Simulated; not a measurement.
# CdBr2: which structure is lowest, part 3 of 4

Which of 2 starting structures gives the lowest energy for CdBr2? Each is relaxed alike.

DFT PBE, scalar-relativistic, plane waves, PAW. Earlier steps stand in the parts before.

## Step 7: Probe: one point at the start (candidate B)

Contents of input.yaml:

```yaml
crystal:
  lattice:
    - [-2.6601698166, 2.6601698166, 6.6866197186]
    - [2.6601698166, -2.6601698166, 6.6866197186]
    - [2.6601698166, 2.6601698166, -6.6866197186]
  atoms:
    - { symbol: Cd, position: [0.0, 0.0, 0.0] }
    - { symbol: Cd, position: [0.75, 0.25, 0.5] }
    - { symbol: Br, position: [0.2066, 0.2066, 0.0] }
    - { symbol: Br, position: [0.9566, 0.4566, 0.5] }
    - { symbol: Br, position: [0.5434, 0.0434, 0.5] }
    - { symbol: Br, position: [0.7934, 0.7934, 0.0] }
basis:
  ecutwfc: 420
kpoints:
  mp_grid: { grid: [6, 6, 6] }
hamiltonian:
  xc: pbe
scf:
  occupations: { method: gaussian, width: 0.1 }
  lower_state_search: "off"
output:
  forces: true
  stress: true
  eigenvalues: true
```

Launch:

```sh
dft run input.yaml --threads 1 --pin off --max-ram 2560MiB --backend cpu --events-out ev --progress --plain --runs-dir out
```

Output (excerpt; [...] marks lines left out):

```text
Warning: RAYON_NUM_THREADS=1 ignored (pool sized by the plan → 1); use --threads N
[...]
Pseudopotentials: kind: paw
Pseudopotential: Cd, paw, valence charge 20, recommended cutoff 420 eV (normal), Cd.paw
Pseudopotential: Br, paw, valence charge 7, recommended cutoff 420 eV (normal), Br.paw
Functional definition: PBE
[...]
Crystal: 6 atoms, lattice volume = 189.272 Å³
[...]
  atom   3  Br    -0.00000000     0.00000000     0.26287871
  atom   4  Br     0.00000000     0.00000000     0.26287871
  atom   5  Br     0.00000000    -0.00000000    -0.26287871
  atom   6  Br    -0.00000000    -0.00000000    -0.26287871
[...]
--- Stress (GPa, compression-positive) ---
        4.084151      -0.000000       0.000000
       -0.000000       4.084151      -0.000000
        0.000000       0.000000       2.491172
  P = ⅓ Tr σ = 3.5532 GPa (35.532 kbar)
--- Band table (eV; the first three rows and the last of 30) ---
[...]
```

Run time: 13 s. Hardware: 1 thread of Arm Neoverse V1, shared host; peak memory 0.47 GiB.

From the probe: pressure 3.6 GPa, largest force 0.26 eV/Å, gap on this mesh 1.80 eV. The gap decides the next run's mesh: 8×8×8 points and a smearing of 0.02 eV.

## Step 8: The relaxation (candidate B)

Changes to input.yaml since step 7:

```diff
@@ -15,3 +15,3 @@
 kpoints:
-  mp_grid: { grid: [6, 6, 6] }
+  mp_grid: { grid: [8, 8, 8] }
 hamiltonian:
@@ -19,4 +19,3 @@
 scf:
-  occupations: { method: gaussian, width: 0.1 }
-  lower_state_search: "off"
+  occupations: { method: gaussian, width: 0.02 }
 output:
@@ -25 +24,6 @@
   eigenvalues: true
+relax:
+  adjacent_minimum: "off"
+  f_tol: 0.01
+  max_steps: 80
+  cell: { stress_tol: 0.05 }
```

Launch:

```sh
dft run input.yaml --threads 1 --pin off --max-ram 2560MiB --backend cpu --events-out ev --progress --plain --runs-dir out
```

Output:

```text
Warning: RAYON_NUM_THREADS=1 ignored (pool sized by the plan → 1); use --threads N
basis.fft_grid_basis auto: the FFT boxes are laid along the combinations [[1, 0, 1], [0, 1, 1], [0, 0, 1]] of the cell's own vectors, 5.320, 5.320 and 7.672 Å long. The dense box has 36×36×54 points. Along the cell's own vectors, as sized, it would have 54×54×54, 2.25 times as many. Of the 16 symmetry operations that the crystal satisfies within crystal.symmetry.tolerance (time reversal apart; of a slab, those that keep its plane) the dense box along the cell's own vectors carries 16, and the one as laid loses 12 of those. basis.fft_grid_basis: typed keeps the cell's own vectors: state it where this run's energies or levels are differenced outside the engine with another run's, or held beside a run that keeps those vectors.
Engine: dft, aarch64-unknown-linux-gnu
Pseudopotentials: kind: paw
Pseudopotential: Cd, paw, valence charge 20, recommended cutoff 420 eV (normal), Cd.paw
Pseudopotential: Br, paw, valence charge 7, recommended cutoff 420 eV (normal), Br.paw
Functional definition: PBE
  parameter kappa = 0.804
  parameter beta = 0.06672455060314922
  exchange = pbe_x(kappa = kappa, mu = beta*pi^2/3)
  correlation = pbe_c(beta = beta)
Crystal: 6 atoms, lattice volume = 189.272 Å³
Basis set: ecut = 420 eV, 3663 PW (Γ), FFT grids on a1+a3, a2+a3, a3, exchange–correlation on 72×72×108 points (8 copies of the dense FFT grid, shifted against one another)
Bands: 41, of which v1, the nominal top of the filled ones, is band 34 counted from 1 (33 counted from 0)
Symmetry: 16 space group operations
Space group: I41/amd (ITA 141), of the structure as read, at distance tolerance 5.7e-5 Å
k-points: 59 of 512
Non-local potential: Cd, projectors of the file, l = 0: 3, l = 1: 2, l = 2: 2, l = 3: 1
Non-local potential: Br, projectors of the file, l = 0: 2, l = 1: 2, l = 2: 2
PAW form: soft (Blöchl's): semilocal exchange-correlation on the pseudo side does not see the compensation charge
PAW one-centre angular grid: Cd, 590 points (default); XC on 64 Gauss nodes
PAW one-centre angular grid: Br, 110 points (default); XC on 64 Gauss nodes
Initial density: superposition of atomic densities (neutral atoms: chi_scale 0, normalization atom), corrected by the library's trained network
Initial wavefunctions: pseudopotential atomic-orbital guess
Functional: x = pbe(κ = 0.804, μ = 0.2195149727645171), c = pbe(β = 0.06672455060314922)
SCF iter   1: F=—  HF=-27646.203425 eV  |F-HF|=—  |Δ(HF+E_count)|=         —  Δρ=8.32e-4  dr2=1.09e-3  ethr=1.77e-3  ⟨swp⟩=8.9  Hψ=11630  notcnv=0  defer=2
preconditioner: auto → Resta (q_TF=auto, 2.300 Å⁻¹)  ε∞=3.7  [insulator: Δε(μ)=1.712 eV  Ē_g=11.873 eV  σ=0.020 eV  W_gap=1.00  n_scr=32 (ndim 8)  ℏωp=19.5 eV  f_vac=0.194  D(μ)=0.00/eV (n_scr^D=0)  ε∞_Penn≈3.7]
SCF iter   2: F=—  HF=-27646.206532 eV  |F-HF|=—  |Δ(HF+E_count)|=   3.11e-3  Δρ=6.21e-4  dr2=1.03e-3  ethr=1.60e-6  ⟨swp⟩=3.2  Hψ=6442  notcnv=0  defer=136
SCF iter   3: F=—  HF=-27646.206418 eV  |F-HF|=—  |Δ(HF+E_count)|=   1.14e-4  Δρ=2.22e-4  dr2=1.06e-4  ethr=1.51e-6  ⟨swp⟩=2.0  Hψ=2987  notcnv=0  defer=136
SCF iter   4: F=—  HF=-27646.206448 eV  |F-HF|=—  |Δ(HF+E_count)|=   3.07e-5  Δρ=4.74e-5  dr2=6.97e-6  ethr=1.56e-7  ⟨swp⟩=2.0  Hψ=3732  notcnv=0  defer=136
SCF iter   5: F=—  HF=-27646.206638 eV  |F-HF|=—  |Δ(HF+E_count)|=   1.90e-4  Δρ=3.00e-5  dr2=2.40e-6  ethr=1.02e-8  ⟨swp⟩=2.5  Hψ=4211  notcnv=0  defer=136
SCF iter   6: F=—  HF=-27646.206638 eV  |F-HF|=—  |Δ(HF+E_count)|=   1.44e-7  Δρ=7.38e-6  dr2=1.57e-7  ethr=3.54e-9  ⟨swp⟩=2.0  Hψ=3562  notcnv=0  defer=136
SCF iter   7: F=-27646.206639 eV  HF=-27646.206639 eV  |F-HF|=1.06e-8  |Δ(HF+E_count)|=   1.69e-7  Δρ=1.21e-6  dr2=4.99e-9  ethr=1.47e-10  ⟨swp⟩=10.7  Hψ=10835  notcnv=0
SCF 1 converged in 7 iterations: F = -27646.206639 eV  dr2 = 4.99e-9
relax step   1: F+E_penalty+E_count = -27646.20663866 eV  Δ(F+E_penalty+E_count) = +0.000e0 eV  max|allowed force component| = 2.629e-1 eV/Å  Δτ_max = 0.0000 Å  P = +3.553 GPa  Ω = 189.272 Å³  (7 SCF iters, dr2 threshold 1.00e-7 eV, accepted)
Crystal: 6 atoms, lattice volume = 208.360 Å³
Basis set: ecut = 420 eV, 4087 PW (Γ), FFT grids on a1+a3, a2+a3, a3, exchange–correlation on 72×72×108 points (8 copies of the dense FFT grid, shifted against one another)
Initial density: handed on by an earlier stage of this run
Initial wavefunctions: those handed on with the density
iter 1 solved again at ethr=8.42e-5 eV; its pass at ethr=3.10e-3 eV (dr2=5.72e-2 eV) is discarded
SCF iter   1: F=—  HF=-27646.431379 eV  |F-HF|=—  |Δ(HF+E_count)|=         —  Δρ=4.40e-3  dr2=5.71e-2  ethr=8.42e-5  ⟨swp⟩=2.5  Hψ=14426  notcnv=0
preconditioner: auto → Resta (q_TF=auto, 2.264 Å⁻¹)  ε∞=3.7  [insulator: Δε(μ)=1.598 eV  Ē_g=11.381 eV  σ=0.020 eV  W_gap=1.00  n_scr=36 (ndim 8)  ℏωp=18.6 eV  f_vac=0.210  D(μ)=0.00/eV (n_scr^D=0)  ε∞_Penn≈3.7]
SCF iter   2: F=—  HF=-27646.416180 eV  |F-HF|=—  |Δ(HF+E_count)|=   1.52e-2  Δρ=2.51e-3  dr2=1.40e-2  ethr=8.39e-5  ⟨swp⟩=2.4  Hψ=4132  notcnv=0
SCF iter   3: F=—  HF=-27646.412363 eV  |F-HF|=—  |Δ(HF+E_count)|=   3.82e-3  Δρ=5.91e-4  dr2=1.43e-3  ethr=2.06e-5  ⟨swp⟩=2.4  Hψ=3790  notcnv=0
SCF iter   4: F=—  HF=-27646.412066 eV  |F-HF|=—  |Δ(HF+E_count)|=   2.98e-4  Δρ=1.81e-4  dr2=1.01e-4  ethr=2.10e-6  ⟨swp⟩=2.5  Hψ=4819  notcnv=0  defer=3
SCF iter   5: F=—  HF=-27646.412263 eV  |F-HF|=—  |Δ(HF+E_count)|=   1.97e-4  Δρ=5.23e-5  dr2=7.95e-6  ethr=1.49e-7  ⟨swp⟩=2.5  Hψ=3869  notcnv=0  defer=3
SCF iter   6: F=-27646.412272 eV  HF=-27646.412271 eV  |F-HF|=8.24e-7  |Δ(HF+E_count)|=   7.46e-6  Δρ=1.11e-5  dr2=3.97e-7  ethr=8.82e-10  ⟨swp⟩=8.3  Hψ=12245  notcnv=0
SCF 2 converged in 6 iterations: F = -27646.412272 eV  dr2 = 3.97e-7
relax step   2: F+E_penalty+E_count = -27646.41227154 eV  Δ(F+E_penalty+E_count) = -2.056e-1 eV  max|allowed force component| = 2.043e-1 eV/Å  Δτ_max = 0.1127 Å  P = -0.968 GPa  Ω = 208.360 Å³  energy of the carried Pulay correction = -2.861e-3 eV  (6 SCF iters, dr2 threshold 6.00e-7 eV, accepted)
Crystal: 6 atoms, lattice volume = 204.073 Å³
Basis set: ecut = 420 eV, 4013 PW (Γ), FFT grids on a1+a3, a2+a3, a3, exchange–correlation on 72×72×108 points (8 copies of the dense FFT grid, shifted against one another)
iter 1 solved again at ethr=6.49e-6 eV; its pass at ethr=3.10e-3 eV (dr2=4.41e-3 eV) is discarded
SCF iter   1: F=—  HF=-27646.464509 eV  |F-HF|=—  |Δ(HF+E_count)|=         —  Δρ=1.01e-3  dr2=4.02e-3  ethr=6.49e-6  ⟨swp⟩=3.5  Hψ=14199  notcnv=0
preconditioner: auto → Resta (q_TF=auto, 2.272 Å⁻¹)  ε∞=3.6  [insulator: Δε(μ)=1.614 eV  Ē_g=11.537 eV  σ=0.020 eV  W_gap=1.00  n_scr=36 (ndim 8)  ℏωp=18.7 eV  f_vac=0.197  D(μ)=0.00/eV (n_scr^D=0)  ε∞_Penn≈3.6]
SCF iter   2: F=—  HF=-27646.463339 eV  |F-HF|=—  |Δ(HF+E_count)|=   1.17e-3  Δρ=5.35e-4  dr2=9.17e-4  ethr=5.91e-6  ⟨swp⟩=2.7  Hψ=3641  notcnv=0
SCF iter   3: F=—  HF=-27646.463012 eV  |F-HF|=—  |Δ(HF+E_count)|=   3.26e-4  Δρ=1.20e-4  dr2=8.39e-5  ethr=1.35e-6  ⟨swp⟩=2.4  Hψ=3470  notcnv=0
SCF iter   4: F=—  HF=-27646.463135 eV  |F-HF|=—  |Δ(HF+E_count)|=   1.23e-4  Δρ=4.88e-5  dr2=8.06e-6  ethr=1.23e-7  ⟨swp⟩=2.1  Hψ=3698  notcnv=0
SCF iter   5: F=—  HF=-27646.463138 eV  |F-HF|=—  |Δ(HF+E_count)|=   2.73e-6  Δρ=1.68e-5  dr2=7.44e-7  ethr=1.18e-8  ⟨swp⟩=2.0  Hψ=3716  notcnv=0
SCF iter   6: F=-27646.463139 eV  HF=-27646.463139 eV  |F-HF|=6.94e-8  |Δ(HF+E_count)|=   7.68e-7  Δρ=2.97e-6  dr2=2.45e-8  ethr=8.82e-10  ⟨swp⟩=7.2  Hψ=10426  notcnv=0
SCF 3 converged in 6 iterations: F = -27646.463139 eV  dr2 = 2.45e-8
relax step   3: F+E_penalty+E_count = -27646.46313886 eV  Δ(F+E_penalty+E_count) = -5.087e-2 eV  max|allowed force component| = 1.239e-1 eV/Å  Δτ_max = 0.0003 Å  P = -0.341 GPa  Ω = 204.073 Å³  energy of the carried Pulay correction = -2.258e-3 eV  (6 SCF iters, dr2 threshold 6.00e-7 eV, accepted)
[... 11 lines left out ...]
relax step   4: F+E_penalty+E_count = -27646.53076962 eV  Δ(F+E_penalty+E_count) = -6.763e-2 eV  max|allowed force component| = 1.018e-1 eV/Å  Δτ_max = 0.0194 Å  P = +0.808 GPa  Ω = 198.111 Å³  energy of the carried Pulay correction = -1.382e-3 eV  (6 SCF iters, dr2 threshold 6.00e-7 eV, accepted)
[... 12 lines left out ...]
relax step   5: F+E_penalty+E_count = -27646.58250049 eV  Δ(F+E_penalty+E_count) = -5.173e-2 eV  max|allowed force component| = 3.327e-2 eV/Å  Δτ_max = 0.1178 Å  P = +0.069 GPa  Ω = 197.838 Å³  energy of the carried Pulay correction = -1.341e-3 eV  (6 SCF iters, dr2 threshold 6.00e-7 eV, accepted)
[... 10 lines left out ...]
relax step   6: F+E_penalty+E_count = -27646.58991644 eV  Δ(F+E_penalty+E_count) = -7.416e-3 eV  max|allowed force component| = 4.174e-3 eV/Å  Δτ_max = 0.0188 Å  P = -0.047 GPa  Ω = 199.509 Å³  energy of the carried Pulay correction = -1.591e-3 eV  (5 SCF iters, dr2 threshold 3.02e-7 eV, accepted)
[... 10 lines left out ...]
relax step   7: F+E_penalty+E_count = -27646.59006275 eV  Δ(F+E_penalty+E_count) = -1.463e-4 eV  max|allowed force component| = 3.418e-3 eV/Å  Δτ_max = 0.0033 Å  P = +0.007 GPa  Ω = 199.090 Å³  energy of the carried Pulay correction = -1.529e-3 eV  (5 SCF iters, dr2 threshold 1.61e-8 eV, accepted)
[... 12 lines left out ...]
relax step   8: F+E_penalty+E_count = -27646.59245792 eV  Δ(F+E_penalty+E_count) = -2.395e-3 eV  max|allowed force component| = 3.606e-3 eV/Å  Δτ_max = 0.0000 Å  P = +0.037 GPa  Ω = 199.090 Å³  stress off target by 5.39e-2 GPa  SCF on the basis re-selected at this cell (its energy is not comparable with the rows above)  (6 SCF iters)
[... 11 lines left out ...]
relax step   9: F+E_penalty+E_count = -27646.59260581 eV  Δ(F+E_penalty+E_count) = -1.479e-4 eV  max|allowed force component| = 1.825e-3 eV/Å  Δτ_max = 0.0054 Å  P = -0.006 GPa  Ω = 199.306 Å³  energy of the carried Pulay correction = -2.528e-5 eV  (5 SCF iters, dr2 threshold 7.26e-9 eV, accepted)
iter 1 solved again at ethr=2.03e-6 eV; its pass at ethr=3.10e-3 eV (dr2=1.38e-3 eV) is discarded
SCF iter   1: F=—  HF=-27646.592583 eV  |F-HF|=—  |Δ(HF+E_count)|=         —  Δρ=5.65e-6  dr2=2.78e-8  ethr=2.03e-6  ⟨swp⟩=3.3  Hψ=17836  notcnv=0
eigensolver tolerance schedule: the retry pair's looser diagonalisation over-reported the residual by 49675.85 of it (diagonalisation noise at an unbounded share of the residual, at the tolerance the schedule requests for it); recorded, not acted on — ethr = c·dr2/N_el stays at c = 1.0e-1
preconditioner: auto → Resta (q_TF=auto, 2.281 Å⁻¹)  ε∞=3.7  [insulator: Δε(μ)=2.280 eV  Ē_g=11.538 eV  σ=0.020 eV  W_gap=1.00  n_scr=36 (ndim 8)  ℏωp=19.0 eV  f_vac=0.173  D(μ)=0.00/eV (n_scr^D=0)  ε∞_Penn≈3.7]
SCF iter   2: F=—  HF=-27646.592632 eV  |F-HF|=—  |Δ(HF+E_count)|=   4.93e-5  Δρ=2.79e-6  dr2=7.74e-9  ethr=4.09e-11  ⟨swp⟩=5.0  Hψ=7769  notcnv=0
SCF iter   3: F=—  HF=-27646.592632 eV  |F-HF|=—  |Δ(HF+E_count)|=   1.56e-8  Δρ=1.77e-6  dr2=3.37e-9  ethr=1.14e-11  ⟨swp⟩=1.2  Hψ=2496  notcnv=0
SCF iter   4: F=—  HF=-27646.592632 eV  |F-HF|=—  |Δ(HF+E_count)|=   1.20e-8  Δρ=3.16e-7  dr2=2.30e-10  ethr=4.96e-12  ⟨swp⟩=2.0  Hψ=3953  notcnv=0
SCF iter   5: F=-27646.592632 eV  HF=-27646.592632 eV  |F-HF|=1.46e-11  |Δ(HF+E_count)|=  2.40e-10  Δρ=1.20e-7  dr2=2.70e-11  ethr=1.00e-12  ⟨swp⟩=5.2  Hψ=9580  notcnv=0
SCF 10 converged in 5 iterations: F = -27646.592632 eV  dr2 = 2.70e-11
relax step  10: F+E_penalty+E_count = -27646.59263194 eV  Δ(F+E_penalty+E_count) = -2.614e-5 eV  max|allowed force component| = 1.810e-3 eV/Å  Δτ_max = 0.0000 Å  P = -0.006 GPa  Ω = 199.306 Å³  stress off target by 2.29e-2 GPa  SCF on the basis re-selected at this cell (its energy is not comparable with the rows above)  (5 SCF iters)
basis re-selected at this cell: Δ(F+E_penalty+E_count) = -2.614e-5 eV, ΔP = -0.000 GPa vs the last step (what re-selecting the basis moved, of the pressure what is left beyond the Pulay correction that the steps carried, after the strain that the cell walked since its last selection, with what the two solves' SCF thresholds leave and, on support functions, any second-order correction that the steps lacked; it is no measure of the basis error at this ecutwfc). This SCF's stress stands 2.29e-2 GPa from its target on what of the cell is left free (relax.cell.stress_tol is 5.00e-2 GPa) and its largest allowed force component is 1.81e-3 eV/Å (relax.f_tol is 1.00e-2 eV/Å): within both
SCF converged after 5 iterations
Free energy (F): -27646.592632 eV
Harris-Foulkes:  -27646.592632 eV  (|F-HF|=1.46e-11)
Internal energy: -27646.592632 eV  (E = F + TS)
E sigma→0 (E₀):  -27646.592632 eV
Fermi energy:    3.805954 eV
--- Per-component energies (eV) ---
  E_band       = -1240.128681
  E_kinetic    = 1539.499713
  E_local      = -10602.781492  (includes V_loc(G=0)·N_el)
  E_nonlocal   = 350.721962
  E_hartree    = 4728.396685
  E_xc         = -1407.776183
  E_vxc        = -852.613737  (∫ρ·V_xc dr)
  E_paw        = -17156.349761  (= ΣΔE_a)
  E_vpaw       = -1131.748369  (= ΣTr[D̂ρ^β])
  E_aug_tail   = 0.000025  (compensation charges beyond the density's cutoff)
  E_ewald      = -5098.303581
  E_smearing   = -0.000000  (= −TS)
  E_closure    = 0.000000  (closes the sum)
  Σ components = -27646.592632   (vs F -27646.592632, Δ=0.00e0)
--- Forces (eV/Å), atoms counted from 1 ---
  atom   1  Cd    -0.00000000    -0.00000000     0.00000000
  atom   2  Cd    -0.00000000     0.00000000     0.00000000
  atom   3  Br    -0.00000000     0.00000000    -0.00180974
  atom   4  Br     0.00000000    -0.00000000    -0.00180974
  atom   5  Br     0.00000000     0.00000000     0.00180974
  atom   6  Br     0.00000000     0.00000000     0.00180974
  max |Σ_I F_I| component: 6.51e-18 eV/Å
--- Stress (GPa, compression-positive) ---
        0.002432      -0.000000       0.000000
       -0.000000       0.002432       0.000000
        0.000000       0.000000      -0.022857
  P = ⅓ Tr σ = -0.0060 GPa (-0.060 kbar)
--- Band table (eV; the first three rows and the last of 59) ---
  k-point 0: bands = ["-98.2111", "-98.2111", "-59.3016", "-59.3016", "-59.3015", "-59.3015", "-59.2601", "-59.2599", "-10.8675", "-10.4352", "-10.3962", "-10.3350", "-4.4162", "-4.2183", "-4.2183", "-4.1272", "-4.0966", "-4.0966", "-4.0856", "-4.0646", "-4.0577", "-4.0266", "0.0916", "0.2620", "0.3219", "0.3219", "0.9159", "0.9159", "1.0110", "1.9690", "2.1229", "2.1229", "2.4431", "2.4431", "4.9460", "5.8733", "10.0041", "10.5119", "11.0287", "11.1149", "11.1149"]
  k-point 1: bands = ["-98.2111", "-98.2111", "-59.3016", "-59.3016", "-59.3015", "-59.3015", "-59.2601", "-59.2599", "-10.8347", "-10.4378", "-10.3962", "-10.3455", "-4.4145", "-4.2333", "-4.2178", "-4.1272", "-4.1189", "-4.1100", "-4.0919", "-4.0813", "-4.0811", "-4.0587", "-0.4025", "0.1366", "0.2519", "0.5249", "1.0580", "1.1370", "1.5868", "1.9008", "2.0131", "2.1818", "2.2780", "2.4636", "5.3131", "5.9928", "10.1976", "10.3960", "10.6231", "10.7381", "10.9212"]
  k-point 2: bands = ["-98.2111", "-98.2111", "-59.3016", "-59.3016", "-59.3015", "-59.3015", "-59.2601", "-59.2599", "-10.7462", "-10.4426", "-10.4046", "-10.3723", "-4.4053", "-4.2874", "-4.2193", "-4.2146", "-4.1486", "-4.1340", "-4.1246", "-4.1066", "-4.1066", "-4.0826", "-0.9148", "-0.3986", "0.3080", "1.0516", "1.6121", "1.6736", "1.6753", "1.7048", "1.9197", "2.3362", "2.3368", "2.4983", "6.1602", "6.3601", "9.2680", "9.8046", "10.2530", "10.5106", "10.7729"]
  k-point 58: bands = ["-98.2111", "-98.2111", "-59.3016", "-59.3016", "-59.3015", "-59.3015", "-59.2600", "-59.2600", "-10.6394", "-10.6394", "-10.3883", "-10.3883", "-4.3264", "-4.3264", "-4.2348", "-4.2348", "-4.1063", "-4.1063", "-4.0682", "-4.0682", "-3.9593", "-3.9593", "-0.0511", "-0.0511", "0.5060", "0.5060", "1.1110", "1.1110", "1.4444", "1.4444", "2.1826", "2.1826", "2.3071", "2.3071", "5.5105", "5.5105", "9.8537", "9.8537", "10.7394", "10.7394", "11.4450"]
--- Relaxed structure (8 steps of the walk, 8 accepted, 2 SCFs on fresh bases) ---
  F+E_penalty+E_count = -27646.59263194 eV   max|allowed force component| = 1.810e-3 eV/Å   (the final SCF, on the basis selected at the relaxed cell)
  cell:  # Å, volume = 199.3062 Å³
    - [-2.9239835761397104, 2.9239835761397104, 5.827885567919492]
    - [2.9239835761397104, -2.9239835761397104, 5.827885567919492]
    - [2.9239835761397104, 2.9239835761397104, -5.827885567919492]
  atoms:
    - { symbol: Cd, position: [5.188641044297374e-19, 5.188641044297384e-19, 1.449860571783912e-33] }
    - { symbol: Cd, position: [0.75, 0.24999999999999997, 0.5] }
    - { symbol: Br, position: [0.22737114923721163, 0.22737114923721163, -1.3548297413560324e-33] }
    - { symbol: Br, position: [0.9773711492372117, 0.4773711492372117, 0.49999999999999994] }
    - { symbol: Br, position: [0.5226288507627883, 0.022628850762788286, 0.5] }
    - { symbol: Br, position: [0.7726288507627881, 0.7726288507627881, 2.613597215316289e-34] }
```

Wall time 4.5 min (1 thread of Arm Neoverse V1, shared host); peak memory 0.63 GiB.

Step by step:

| step | E - E(step 1) (eV/cell) | largest force component (eV/Å) | pressure (GPa) | volume (Å³) |
| --- | --- | --- | --- | --- |
| 1 | 0.0000 | 0.2629 | 3.55 | 189.27 |
| 2 | -0.2056 | 0.2043 | -0.97 | 208.36 |
| 3 | -0.2565 | 0.1239 | -0.34 | 204.07 |
| 4 | -0.3241 | 0.1018 | 0.81 | 198.11 |
| 5 | -0.3759 | 0.0333 | 0.07 | 197.84 |
| 6 | -0.3833 | 0.0042 | -0.05 | 199.51 |
| 7 | -0.3834 | 0.0034 | 0.01 | 199.09 |
| 8 | -0.3858 | 0.0036 | 0.04 | 199.09 |
| 9 | -0.3860 | 0.0018 | -0.01 | 199.31 |
| 10 | -0.3860 | 0.0018 | -0.01 | 199.31 |

Step 1 is the start. Steps 8, 10 each repeat the geometry before them on a plane-wave basis chosen anew, so the energy can jump there without any move.

Lengths and angles in the start's conventional setting:

|  | before | after | change |
| --- | --- | --- | --- |
| a (Å) | 5.320 | 5.848 | +9.9 % |
| b (Å) | 5.320 | 5.848 | +9.9 % |
| c (Å) | 13.373 | 11.656 | -12.8 % |
| volume (Å³/atom) | 31.55 | 33.22 | +5.3 % |
| shortest distance (Å) | 2.723 | 2.650 | -2.7 % |
| space group (0.01 Å) | I4_1/amd | I4_1/amd | same |

The run keeps the 16 symmetry operations of the start, so it could not have lowered the symmetry.

(Continued in part 4 of 4.)
